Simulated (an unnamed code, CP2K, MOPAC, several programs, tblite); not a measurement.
Energy against volume for KMgCl3 (cubic perovskite), at fixed shape and fractional coordinates, computed by several methods (PBE and r2SCAN, where shown, with plane waves in the unnamed code); the cell shown is that of r2SCAN. The symmetry is Pm-3m (No. 221, cubic); a = 4.966 Å in the conventional setting, 24.49 Å³ an atom. K has 12 Cl at 3.51 Å; Mg has 6 Cl at 2.48 Å; Cl has 2 Mg at 2.48 Å and 4 K at 3.51 Å. Spin-unpolarised throughout. Whether this structure exists isn't addressed. Energies count from each curve's lowest point; fits are third-order Birch-Murnaghan.

```
K Mg Cl
1.0
     4.96577    0.00000    0.00000
     0.00000    4.96577    0.00000
     0.00000    0.00000    4.96577
K Mg Cl
1 1 3
Direct
  0.00000 0.00000 0.00000
  0.50000 0.50000 0.50000
  0.50000 0.50000 0.00000
  0.50000 0.00000 0.50000
  0.00000 0.50000 0.50000
```

PBE/SZV (CP2K), on the shape of the cell shown:
```
V (Å³/atom)  E (meV/atom)
     21.551        166.70
     23.021         72.75
     24.490         22.80
     25.959         10.44
     27.429          0.00
```
The lowest point is an end point, so the minimum isn't bracketed.

GFN2-xTB (tblite), on the shape of the cell shown, as a cluster of 40 atoms at the zone centre:
```csv
V (Å³/atom),E (meV/atom)
21.551,0.00
23.021,2.30
24.490,17.86
25.959,43.28
27.429,59.63
```
The lowest point is an end point, so the minimum isn't bracketed.

PBE/DZVP (CP2K), on the shape of the cell shown:
```
V (Å³/atom)  E (meV/atom)
     21.551        103.03
     23.021         32.05
     24.490          0.00
     25.959          2.74
     27.429          2.39
```
The points scatter about a smooth fit, so no fit is quoted.

PM7 (MOPAC), on the shape of the cell shown, as a cluster of 40 atoms at the zone centre:
```tsv
V (Å³/atom)	E (meV/atom)
21.551	0.00
23.021	10.14
24.490	48.19
25.959	110.11
27.429	189.69
```

Task: PBE, on the shape of its own relaxed cell, gives
```
V (Å³/atom)  E (meV/atom)
     23.815         10.27
     24.575          2.47
     25.335          0.00
     26.095          2.05
     26.855          7.95
```
What equilibrium volume and bulk modulus follow?

Result: V₀ = 25.35 Å³ an atom and B₀ = 32 GPa.

Wall-clock times, where recorded: PBE single point in the unnamed code (5 runs, 5 atoms), 1 to 1.1 s each on 2 threads. They ran on Arm Neoverse V2. The hosts were shared, so the times are rough. The unnamed code was a development build.
